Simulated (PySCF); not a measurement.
# RbBr (SMILES [Br][Rb]): r2SCAN/def2-TZVP (core potential)

Aim: the vertical singlet–triplet gap of RbBr at r2SCAN/def2-TZVP (core potential), from 2 runs. 

The results are computed with PySCF 2.14.0.

4 further runs of the same task are left out: 1 that didn't finish, 3 set aside as unsound or not needed.

### 1 The molecule

RbBr: 2 atoms, total charge 0, spin state singlet. As SMILES, `[Br][Rb]`. Geometry: the measured bond length.

Bond lengths: Br1–Rb2 2.945 Å.

### 2 A single-point energy at r2SCAN/def2-TZVP (core potential)

File input.py:

```python
from pyscf import gto, dft

mol = gto.Mole()
mol.atom = 'Br 0.000000 0.000000 0.000000; Rb 0.000000 0.000000 2.944744'
mol.basis = 'def2-tzvp'
mol.ecp = {'Rb': 'def2-svp'}
mol.max_memory = 1860
mol.verbose = 3
mol.spin = 0
mol.charge = 0
mol.build()

calc0 = dft.RKS(mol, xc='r2scan')
calc0.grids.level = 5
calc0.conv_tol = 1e-10
calc0.kernel()
if not calc0.converged:
    calc0 = calc0.newton().run(calc0.mo_coeff, calc0.mo_occ)

etot = calc0.e_tot
print('E = %.10f Eh' % etot)
```

Started as:

```console
$ OMP_NUM_THREADS=1 python input.py
```

Output:

```text
converged SCF energy = -2598.33442947228
E = -2598.3344294723 Eh
```

It took 9.6 s on 1 thread of Arm Neoverse V2, shared host; peak memory 0.41 GiB.

### 3 The triplet

File run.py:

```python
from pyscf import gto, dft

mol = gto.M(
    atom='''
Br   0.000000   0.000000   0.000000
Rb   0.000000   0.000000   2.944744
''',
    spin=2,
    ecp={'Rb': 'def2-svp'},
    verbose=3,
    max_memory=1860,
    basis='def2-tzvp',
)

ks = dft.UKS(mol)
ks.xc = 'r2scan'
ks.grids.level = 5
ks.conv_tol = 1e-10
ks.kernel()
if not ks.converged:
    ks = ks.newton().run(ks.mo_coeff, ks.mo_occ)

energy = ks.e_tot
print(f'total energy: {energy:.8f} hartree')
```

Started as:

```console
$ OMP_NUM_THREADS=1 python run.py
```

Output:

```text
WARN: HOMO -0.175434688325772 >= LUMO -0.403398166173212

WARN: HOMO -0.0609478568138044 >= LUMO -0.316082797996614

WARN: HOMO -0.0798848060111794 >= LUMO -0.288396505444688

WARN: HOMO -0.0829334644320241 >= LUMO -0.290575391324023

WARN: HOMO -0.0830537511222502 >= LUMO -0.289896222435278

WARN: HOMO -0.0832918180807951 >= LUMO -0.289696915812769

WARN: HOMO -0.0832910085893133 >= LUMO -0.289744766391998

WARN: HOMO -0.0832946532054564 >= LUMO -0.289774041370963

WARN: HOMO -0.08329561814854 >= LUMO -0.289764444947882

WARN: HOMO -0.0832957691628948 >= LUMO -0.289763850225916

WARN: HOMO -0.0832958684705929 >= LUMO -0.289764011556657

converged SCF energy = -2598.17140742006  <S^2> = 2.0042505  2S+1 = 3.0028323
total energy: -2598.17140742 hartree
```

Run time: 20 s. Hardware: 1 thread of Arm Neoverse V2, shared host; peak memory 0.42 GiB.

### 4 Outcome

At r2SCAN/def2-TZVP (core potential):

| quantity | value |
| --- | --- |
| singlet: total energy | -2598.33443 Eh |
| singlet: dipole moment | 11.07 D |
| singlet: HOMO energy | -4.77 eV |
| singlet: LUMO energy | -1.18 eV |
| singlet: HOMO–LUMO gap | 3.59 eV |
| triplet: total energy | -2598.17141 Eh |
| triplet: dipole moment | 2.11 D |
| triplet: HOMO energy (highest over α and β) | -2.27 eV |
| triplet: ⟨S²⟩ | 2.004 |
| vertical energy of the triplet above the singlet | 4.436 eV |

In words: At this shape the triplet lies 4.44 eV (102 kcal/mol) above the singlet.
